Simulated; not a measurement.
**H₂OSSi with the probe Cl-: a probe moved round a molecule**

A grid of calculations on H₂OSSi (SMILES O=[SiH]S) with the probe Cl-, to see where the energy is lowest and how it rises around there.

Computed with an electronic-structure code. Level: RKS B3LYP-D4/def2-SVPD.

## Step 1: Where the work starts

SMILES `O=[SiH]S`, 5 atoms, charge 0, spin multiplicity 1.

Atoms are counted from 1 here; the program's logs count them from 0.

Bond lengths: O1–Si2 1.556 Å, Si2–S3 2.127 Å, Si2–H4 1.497 Å, S3–H5 1.366 Å. Angles: O1–Si2–S3 126.5°, O1–Si2–H4 126.7°, S3–Si2–H4 106.9°, Si2–S3–H5 92.9°.

Coordinates:

```xyz
5
H2OSSi
O    -0.9230   -0.7559    1.3820
Si   -0.5548   -0.3093   -0.0625
S     1.1754    0.7819   -0.6460
H    -1.3476   -0.5637   -1.3067
H     1.6500    0.8470    0.6332
```

This geometry comes from a loose relaxation at PBE in a small basis, which is not shown.

## Step 2: Geometry optimisation

File input.yaml:

```yaml
crystal:
  periodic: [false, false, false]
  atoms:
    - { symbol: O, position_ang: [-0.922955, -0.755881, 1.381969] }
    - { symbol: Si, position_ang: [-0.554843, -0.309311, -0.062501] }
    - { symbol: S, position_ang: [1.175442, 0.781936, -0.645999] }
    - { symbol: H, position_ang: [-1.347612, -0.563713, -1.306657] }
    - { symbol: H, position_ang: [1.649968, 0.84697, 0.633187] }
basis:
  gaussian: { orbitals: def2-SVPD }
hamiltonian:
  xc: { name: B3LYP }
  dispersion: d4
output:
  forces: true
relax:
  f_tol: 0.003
  max_steps: 120
```

Started as:

```console
> dft run input.yaml --threads 1 --pin off --max-ram 2560MiB --backend cpu --events-out ev --progress --plain --runs-dir out
```

Log:

```text
Warning: RAYON_NUM_THREADS=1 ignored (pool sized by the plan → 1); use --threads N
The last accepted step is kept in <dir> (removed where the run ends without a failure and the disk answers)
Engine: dft, aarch64-unknown-linux-gnu
Functional definition: B3LYP
  parameter a0 = 0.2
  parameter ax = 0.72
  parameter ac = 0.81
  exchange = (1 - a0 - ax)*slater_x + ax*b88_x + a0*exact_x
  correlation = (1 - ac)*vwn_rpa_c + ac*lyp_c
890 factors; integrals over basis functions are off by at most 2.2e-4 eV
mean field evaluation 1: about -20778.2622 eV, gradient 6.6e1 eV
mean field evaluation 2: about -20656.8646 eV, gradient 2.0e2 eV
mean field evaluation 4: about -20786.3633 eV, gradient 1.6e1 eV
mean field evaluation 8: about -20787.0955 eV, gradient 1.4e-1 eV
mean field evaluation 16: about -20787.0978 eV, gradient 9.8e-6 eV
mean field -20787.09777982 eV, -763.9117534076 hartree, gradient 9.8e-6 eV, S^2 0.000000; 0 other end points of the search recorded, 0 dependent functions left out
the calculation of the forces begins
reference -20787.09802750 eV, -763.9117625096 hartree; 20, 20 occupied and 70, 70 virtual orbitals, 890 factors
relax step   1: F+E_penalty+E_count = -20787.27277481 eV  Δ(F+E_penalty+E_count) = +0.000e0 eV  max|allowed force component| = 7.843e-1 eV/Å  Δτ_max = 0.0000 Å  (27 SCF iters, accepted)
these checks for a lower state are left out or cut short: starts, cluster_reference, orbital_swaps, neighbouring_geometries, increment
890 factors; integrals over basis functions are off by at most 2.2e-4 eV
mean field -20787.10606969 eV, -763.9120580546 hartree, gradient 2.3e-5 eV, S^2 0.000000; 0 other end points of the search recorded, 0 dependent functions left out
the calculation of the forces begins
reference -20787.10631739 eV, -763.9120671573 hartree; 20, 20 occupied and 70, 70 virtual orbitals, 890 factors
relax step   2: F+E_penalty+E_count = -20787.28144325 eV  Δ(F+E_penalty+E_count) = -8.668e-3 eV  max|allowed force component| = 3.826e-1 eV/Å  Δτ_max = 0.0154 Å  (27 SCF iters, accepted)
these checks for a lower state are left out or cut short: starts, cluster_reference, orbital_swaps, neighbouring_geometries, increment
890 factors; integrals over basis functions are off by at most 2.3e-4 eV
mean field -20787.10818756 eV, -763.9121358850 hartree, gradient 2.1e-5 eV, S^2 0.000000; 0 other end points of the search recorded, 0 dependent functions left out
the calculation of the forces begins
reference -20787.10843492 eV, -763.9121449753 hartree; 20, 20 occupied and 70, 70 virtual orbitals, 890 factors
relax step   3: F+E_penalty+E_count = -20787.28391126 eV  Δ(F+E_penalty+E_count) = -2.468e-3 eV  max|allowed force component| = 4.003e-2 eV/Å  Δτ_max = 0.0213 Å  (26 SCF iters, accepted)
these checks for a lower state are left out or cut short: starts, cluster_reference, orbital_swaps, neighbouring_geometries, increment
890 factors; integrals over basis functions are off by at most 2.3e-4 eV
mean field evaluation 32: about -20787.1084 eV, gradient 1.8e-5 eV
mean field -20787.10837903 eV, -763.9121429212 hartree, gradient 1.8e-5 eV, S^2 0.000000; 0 other end points of the search recorded, 0 dependent functions left out
the calculation of the forces begins
reference -20787.10862650 eV, -763.9121520156 hartree; 20, 20 occupied and 70, 70 virtual orbitals, 890 factors
relax step   4: F+E_penalty+E_count = -20787.28402345 eV  Δ(F+E_penalty+E_count) = -1.122e-4 eV  max|allowed force component| = 1.965e-2 eV/Å  Δτ_max = 0.0053 Å  (24 SCF iters, accepted)
these checks for a lower state are left out or cut short: starts, cluster_reference, orbital_swaps, neighbouring_geometries, increment
890 factors; integrals over basis functions are off by at most 2.3e-4 eV
mean field -20787.10840707 eV, -763.9121439519 hartree, gradient 3.2e-5 eV, S^2 0.000000; 0 other end points of the search recorded, 0 dependent functions left out
the calculation of the forces begins
reference -20787.10865457 eV, -763.9121530472 hartree; 20, 20 occupied and 70, 70 virtual orbitals, 890 factors
relax step   5: F+E_penalty+E_count = -20787.28403047 eV  Δ(F+E_penalty+E_count) = -7.016e-6 eV  max|allowed force component| = 2.160e-3 eV/Å  Δτ_max = 0.0012 Å  (20 SCF iters, accepted)
890 factors; integrals over basis functions are off by at most 2.3e-4 eV
mean field -20787.10840707 eV, -763.9121439519 hartree, gradient 3.2e-5 eV, S^2 0.000000; 1 other end points of the search recorded, 0 dependent functions left out
the calculation of the forces begins
reference -20787.10865457 eV, -763.9121530472 hartree; 20, 20 occupied and 70, 70 virtual orbitals, 890 factors
Total energy: -20787.28427797 eV, -763.9186070879 hartree
Atom 0 at    -0.918790    -0.750856     1.365348 Å, force     0.000213     0.000286    -0.001068 eV/Å
Atom 1 at    -0.556946    -0.310149    -0.064819 Å, force    -0.000950    -0.000870     0.002160 eV/Å
Atom 2 at     1.170298     0.777253    -0.636546 Å, force    -0.000228    -0.000108    -0.000168 eV/Å
Atom 3 at    -1.344771    -0.564011    -1.294168 Å, force     0.001079     0.000662    -0.000323 eV/Å
Atom 4 at     1.650210     0.847765     0.630183 Å, force    -0.000114     0.000029    -0.000600 eV/Å
Dipole moment:     0.258299     0.242956    -0.579996 e Å
```

It took 17 s on 1 thread of Arm Neoverse V1, shared host; peak memory 0.16 GiB.

The steps of the relaxation:

```
step  energy from step 1 (eV)  largest force component (eV/Å)
   1                   0.0000                          0.7843
   2                  -0.0087                          0.3826
   3                  -0.0111                          0.0400
   4                  -0.0112                          0.0196
   5                  -0.0113                          0.0022
```

Bond lengths before and after, largest changes first:

```
  bond  before (Å)  after (Å)  change (Å)
O1–Si2       1.556      1.540      -0.016
Si2–H4       1.497      1.482      -0.015
 S3–H5       1.366      1.356      -0.009
Si2–S3       2.127      2.120      -0.008
```

## Step 3: Reference: Cl− by itself

File input.yaml:

```yaml
crystal:
  periodic: [false, false, false]
  atoms:
    - { symbol: Cl, position_ang: [0.0, 0.0, 0.0] }
total_charge: -1
basis:
  gaussian: { orbitals: def2-SVPD }
hamiltonian:
  xc: { name: B3LYP }
```

Started as:

```console
> dft run input.yaml --threads 1 --pin off --max-ram 2560MiB --backend cpu --events-out ev --progress --plain --runs-dir out
```

Log:

```text
Warning: RAYON_NUM_THREADS=1 ignored (pool sized by the plan → 1); use --threads N
[... 7 set-up lines as earlier in the session ...]
234 factors; their error is unknown
mean field evaluation 1: about -12518.2240 eV, gradient 3.3e1 eV
mean field evaluation 2: about -12517.7322 eV, gradient 3.7e1 eV
mean field evaluation 4: about -12521.3749 eV, gradient 2.9e-1 eV
mean field evaluation 8: about -12521.4369 eV, gradient 1.0e-5 eV
mean field -12521.43685553 eV, -460.1543171061 hartree, gradient 9.8e-6 eV, S^2 0.000000; 0 other end points of the search recorded, 0 dependent functions left out
reference -12521.43698658 eV, -460.1543219219 hartree; 9, 9 occupied and 18, 18 virtual orbitals, 234 factors
Total energy: -12521.43698658 eV, -460.1543219219 hartree
```

Run time: 0.18 s. Hardware: 1 thread of Arm Neoverse V1, shared host; peak memory 0.062 GiB.

## Step 4: Plan of the scan

The probe is moved over a plane parallel to the molecule's main plane, 2.70 Å above it (x and y are the axes of that plane, centred on the molecule).

The axes are (1) x of the probe's Cl atom: 11 values from −2.90 Å; (2) y of the probe's Cl atom: 13 values from −3.48 Å.

Nothing else is relaxed (molecule and probe rigid). Energies count from molecule and probe far apart, each relaxed in its own basis (no counterpoise correction). Points are written as (first, second).

The probe Cl- moves over a plane: parallel to the molecule's main plane, 2.70 Å above it. The molecule is turned into the frame of its main axes, as the inputs below show.

Below, 3 of the grid's runs; all are launched alike.

## Step 5: Grid point (−0.58 Å, −2.90 Å)

File input.yaml:

```yaml
crystal:
  periodic: [false, false, false]
  atoms:
    - { symbol: O, position_ang: [1.517692, -0.321775, 0.0] }
    - { symbol: Si, position_ang: [0.234781, 0.529502, 0.0] }
    - { symbol: S, position_ang: [-1.752473, -0.207727, 0.0] }
    - { symbol: H, position_ang: [0.155739, 2.009423, -1.2e-05] }
    - { symbol: H, position_ang: [-1.361855, -1.506691, 0.0] }
    - { symbol: Cl, position_ang: [-0.58, -2.9, 2.7] }
total_charge: -1
basis:
  gaussian: { orbitals: def2-SVPD }
hamiltonian:
  xc: { name: B3LYP }
  dispersion: d4
output:
  forces: true
```

Started as:

```console
> dft run input.yaml --threads 1 --pin off --max-ram 2560MiB --backend cpu --events-out ev --progress --plain --runs-dir out
```

Log:

```text
Warning: RAYON_NUM_THREADS=1 ignored (pool sized by the plan → 1); use --threads N
[... 7 set-up lines as earlier in the session ...]
1101 factors; integrals over basis functions are off by at most 1.1e-3 eV
mean field evaluation 1: about -33304.2012 eV, gradient 4.4e1 eV
mean field evaluation 2: about -33255.3755 eV, gradient 1.5e2 eV
mean field evaluation 4: about -33308.5506 eV, gradient 9.1e0 eV
mean field evaluation 8: about -33308.7859 eV, gradient 1.2e-1 eV
mean field evaluation 16: about -33308.7859 eV, gradient 2.5e-5 eV
mean field -33308.78592923 eV, -1224.0753053931 hartree, gradient 2.5e-5 eV, S^2 0.000000; 0 other end points of the search recorded, 0 dependent functions left out
the calculation of the forces begins
reference -33308.78618753 eV, -1224.0753148854 hartree; 29, 29 occupied and 88, 88 virtual orbitals, 1101 factors
Total energy: -33309.04247771 eV, -1224.0847333759 hartree
Atom 0 at     1.517692    -0.321775     0.000000 Å, force     0.253345     0.301996    -0.272994 eV/Å
Atom 1 at     0.234781     0.529502     0.000000 Å, force    -0.400542    -0.611039     0.279011 eV/Å
Atom 2 at    -1.752473    -0.207727     0.000000 Å, force     0.175331     0.291363    -0.201300 eV/Å
Atom 3 at     0.155739     2.009423    -0.000012 Å, force     0.034320     0.111064     0.013528 eV/Å
Atom 4 at    -1.361855    -1.506691     0.000000 Å, force     0.085023    -0.208208     0.382214 eV/Å
Atom 5 at    -0.580000    -2.900000     2.700000 Å, force    -0.147477     0.114824    -0.200458 eV/Å
Dipole moment:    -0.442114     2.005476    -1.593959 e Å
```

Wall time 5.3 s (1 thread of Arm Neoverse V1, shared host); peak memory 0.24 GiB.

Energy on the map's scale: −31 kJ/mol.

## Step 6: Point (0.00 Å, 1.16 Å)

Edit input.yaml of step 5 so:

```diff
@@ -8,3 +8,3 @@
     - { symbol: H, position_ang: [-1.361855, -1.506691, 0.0] }
-    - { symbol: Cl, position_ang: [-0.58, -2.9, 2.7] }
+    - { symbol: Cl, position_ang: [0.0, 1.16, 2.7] }
 total_charge: -1
```

Started as:

```console
> dft run input.yaml --threads 1 --pin off --max-ram 2560MiB --backend cpu --events-out ev --progress --plain --runs-dir out
```

Log:

```text
Warning: RAYON_NUM_THREADS=1 ignored (pool sized by the plan → 1); use --threads N
[... 7 set-up lines as earlier in the session ...]
1101 factors; integrals over basis functions are off by at most 1.1e-3 eV
mean field evaluation 1: about -33305.4109 eV, gradient 4.4e1 eV
mean field evaluation 2: about -33264.5763 eV, gradient 1.4e2 eV
mean field evaluation 4: about -33309.4523 eV, gradient 8.3e0 eV
mean field evaluation 8: about -33309.6541 eV, gradient 3.7e-1 eV
mean field evaluation 16: about -33309.6545 eV, gradient 7.0e-5 eV
mean field -33309.65451128 eV, -1224.1072251947 hartree, gradient 1.9e-5 eV, S^2 0.000000; 0 other end points of the search recorded, 0 dependent functions left out
the calculation of the forces begins
reference -33309.65476819 eV, -1224.1072346360 hartree; 29, 29 occupied and 88, 88 virtual orbitals, 1101 factors
Total energy: -33309.98391810 eV, -1224.1193306722 hartree
Atom 0 at     1.517692    -0.321775     0.000000 Å, force     0.477428    -0.603019    -0.914283 eV/Å
Atom 1 at     0.234781     0.529502     0.000000 Å, force     0.148444     1.092959     2.846359 eV/Å
Atom 2 at    -1.752473    -0.207727     0.000000 Å, force    -0.603238    -0.453363    -0.547555 eV/Å
Atom 3 at     0.155739     2.009423    -0.000012 Å, force    -0.049669     0.006253    -0.743074 eV/Å
Atom 4 at    -1.361855    -1.506691     0.000000 Å, force    -0.027993     0.059033    -0.017667 eV/Å
Atom 5 at     0.000000     1.160000     2.700000 Å, force     0.055028    -0.101863    -0.623780 eV/Å
Dipole moment:    -0.740958    -0.180548    -0.954491 e Å
```

It took 5.3 s on 1 thread of Arm Neoverse V1, shared host; peak memory 0.24 GiB.

Energy on the map's scale: −122 kJ/mol.

## Step 7: Grid point (−2.90 Å, 3.48 Å)

Edit input.yaml of step 6 so:

```diff
@@ -8,3 +8,3 @@
     - { symbol: H, position_ang: [-1.361855, -1.506691, 0.0] }
-    - { symbol: Cl, position_ang: [0.0, 1.16, 2.7] }
+    - { symbol: Cl, position_ang: [-2.9, 3.48, 2.7] }
 total_charge: -1
```

Started as:

```console
> dft run input.yaml --threads 1 --pin off --max-ram 2560MiB --backend cpu --events-out ev --progress --plain --runs-dir out
```

Log:

```text
Warning: RAYON_NUM_THREADS=1 ignored (pool sized by the plan → 1); use --threads N
[... 7 set-up lines as earlier in the session ...]
1101 factors; integrals over basis functions are off by at most 1.1e-3 eV
mean field evaluation 1: about -33304.2973 eV, gradient 4.5e1 eV
mean field evaluation 2: about -33262.5491 eV, gradient 1.4e2 eV
mean field evaluation 4: about -33308.6453 eV, gradient 8.5e0 eV
mean field evaluation 8: about -33308.8550 eV, gradient 9.0e-2 eV
mean field evaluation 16: about -33308.8550 eV, gradient 2.7e-5 eV
mean field -33308.85504416 eV, -1224.0778453199 hartree, gradient 2.7e-5 eV, S^2 0.000000; 0 other end points of the search recorded, 0 dependent functions left out
the calculation of the forces begins
reference -33308.85532384 eV, -1224.0778555981 hartree; 29, 29 occupied and 88, 88 virtual orbitals, 1101 factors
Total energy: -33309.07381293 eV, -1224.0858849241 hartree
Atom 0 at     1.517692    -0.321775     0.000000 Å, force     0.242163    -0.195981    -0.061299 eV/Å
Atom 1 at     0.234781     0.529502     0.000000 Å, force    -0.417354     0.338817     0.213686 eV/Å
Atom 2 at    -1.752473    -0.207727     0.000000 Å, force    -0.008710     0.003520     0.051278 eV/Å
Atom 3 at     0.155739     2.009423    -0.000012 Å, force     0.035677    -0.047587    -0.033249 eV/Å
Atom 4 at    -1.361855    -1.506691     0.000000 Å, force     0.048382    -0.003781    -0.056385 eV/Å
Atom 5 at    -2.900000     3.480000     2.700000 Å, force     0.099842    -0.094988    -0.114032 eV/Å
Dipole moment:     0.990022    -1.914564    -1.719720 e Å
```

Wall time 5.2 s (1 thread of Arm Neoverse V1, shared host); peak memory 0.23 GiB.

That is −34 kJ/mol from the zero.

## Step 8: The map

143 points were computed. Energies in kJ/mol, from molecule and probe far apart, each relaxed in its own basis (no counterpoise correction):

| y of the probe's Cl atom (Å) ↓, x of the probe's Cl atom (Å) → | −2.90 | −2.32 | −1.74 | −1.16 | −0.58 | 0.00 | 0.58 | 1.16 | 1.74 | 2.32 | 2.90 |
| --- | --- | --- | --- | --- | --- | --- | --- | --- | --- | --- | --- |
| 3.48 | −34 | −40 | −46 | −52 | −55 | −55 | −51 | −43 | −34 | −23 | −14 |
| 2.90 | −39 | −47 | −56 | −64 | −69 | −70 | −65 | −55 | −41 | −27 | −15 |
| 2.32 | −43 | −53 | −64 | −76 | −86 | −88 | −82 | −68 | −49 | −30 | −14 |
| 1.74 | −44 | −52 | −65 | −84 | −101 | −108 | −100 | −79 | −53 | −28 | −10 |
| 1.16 | −39 | −41 | −52 | −77 | −107 | −122 | −112 | −82 | −48 | −20 | −2 |
| 0.58 | −30 | −22 | −24 | −52 | −94 | −116 | −104 | −67 | −29 | −4 | 9 |
| 0.00 | −26 | −9 | −2 | −25 | −68 | −91 | −77 | −39 | −5 | 13 | 20 |
| −0.58 | −30 | −14 | −4 | −17 | −46 | −62 | −47 | −14 | 12 | 23 | 27 |
| −1.16 | −38 | −29 | −21 | −25 | −38 | −42 | −27 | −2 | 17 | 26 | 29 |
| −1.74 | −42 | −40 | −37 | −36 | −37 | −32 | −18 | 1 | 16 | 25 | 29 |
| −2.32 | −42 | −43 | −43 | −41 | −36 | −27 | −13 | 2 | 15 | 23 | 27 |
| −2.90 | −38 | −40 | −40 | −37 | −31 | −21 | −9 | 3 | 13 | 20 | 24 |
| −3.48 | −32 | −33 | −33 | −30 | −24 | −15 | −6 | 4 | 12 | 17 | 21 |

On the same grid, charge on the probe (e):

```tsv
y of the probe's Cl atom (Å) ↓, x of the probe's Cl atom (Å) →	−2.90	−2.32	−1.74	−1.16	−0.58	0.00	0.58	1.16	1.74	2.32	2.90
3.48	−0.99	−0.98	−0.96	−0.95	−0.93	−0.93	−0.93	−0.94	−0.95	−0.97	−0.98
2.90	−0.98	−0.96	−0.94	−0.91	−0.89	−0.88	−0.89	−0.91	−0.93	−0.95	−0.97
2.32	−0.97	−0.94	−0.91	−0.87	−0.85	−0.84	−0.84	−0.87	−0.90	−0.94	−0.96
1.74	−0.95	−0.91	−0.87	−0.82	−0.80	−0.79	−0.80	−0.83	−0.88	−0.92	−0.95
1.16	−0.92	−0.88	−0.83	−0.78	−0.75	−0.75	−0.77	−0.81	−0.86	−0.92	−0.95
0.58	−0.89	−0.85	−0.80	−0.76	−0.73	−0.73	−0.75	−0.80	−0.86	−0.92	−0.96
0.00	−0.87	−0.83	−0.80	−0.77	−0.74	−0.74	−0.77	−0.82	−0.88	−0.94	−0.97
−0.58	−0.88	−0.83	−0.82	−0.81	−0.79	−0.79	−0.82	−0.86	−0.91	−0.95	−0.97
−1.16	−0.90	−0.87	−0.85	−0.85	−0.84	−0.85	−0.88	−0.92	−0.94	−0.96	−0.97
−1.74	−0.93	−0.91	−0.89	−0.89	−0.89	−0.90	−0.93	−0.95	−0.97	−0.97	−0.98
−2.32	−0.96	−0.94	−0.93	−0.92	−0.93	−0.94	−0.95	−0.97	−0.98	−0.98	−0.99
−2.90	−0.97	−0.96	−0.95	−0.95	−0.95	−0.96	−0.97	−0.98	−0.99	−0.99	−0.99
−3.48	−0.98	−0.98	−0.97	−0.97	−0.97	−0.98	−0.98	−0.99	−0.99	−1.00	−1.00
```

Energy (kJ/mol) at eleven even steps along the easiest path on the interpolated surface, from its minimum near (0.00 Å, 1.16 Å): −123, −117, −97, −70, −51, −39, −37, −40, −42, −43, −43.

## Step 9: Results

```
               quantity                                                                                value
           lowest point                       (0.00 Å, 1.16 Å) [nearest 1 Si and 1 H at 2.81 Å], −122 kJ/mol
 highest computed point                                       (2.90 Å, −1.16 Å), 151 kJ/mol above the lowest
charge on the probe (e)  −1.00 at (2.90 Å, −3.48 Å) to −0.73 at (−0.58 Å, 0.58 Å); −0.75 at the lowest point
time for the whole task                                                      13 min on 1 thread, shared host
```

What this shows: The lowest computed point is at (0.00 Å, 1.16 Å) [nearest 1 Si and 1 H at 2.81 Å], −122 kJ/mol from molecule and probe far apart, each relaxed in its own basis (no counterpoise correction). The grid is coarse, so the true minimum lies between grid points and may sit elsewhere than the lowest one. There is a further well near (−2.32 Å, −2.32 Å) [nearest 1 H at 2.98 Å] (78 kJ/mol above the lowest at that grid point). The highest computed point, (2.90 Å, −1.16 Å) [nearest 1 O at 3.15 Å], lies 151 kJ/mol above the lowest. On the interpolated surface the easiest way out of the lowest well to the well at (−2.32 Å, −2.32 Å) [nearest 1 H at 2.98 Å] passes a barrier of about 85 kJ/mol. Near the minimum the curvatures are about 0.67 and 0.95 eV/Å² along the soft and the stiff direction. Without a counterpoise correction the wells come out somewhat too deep.
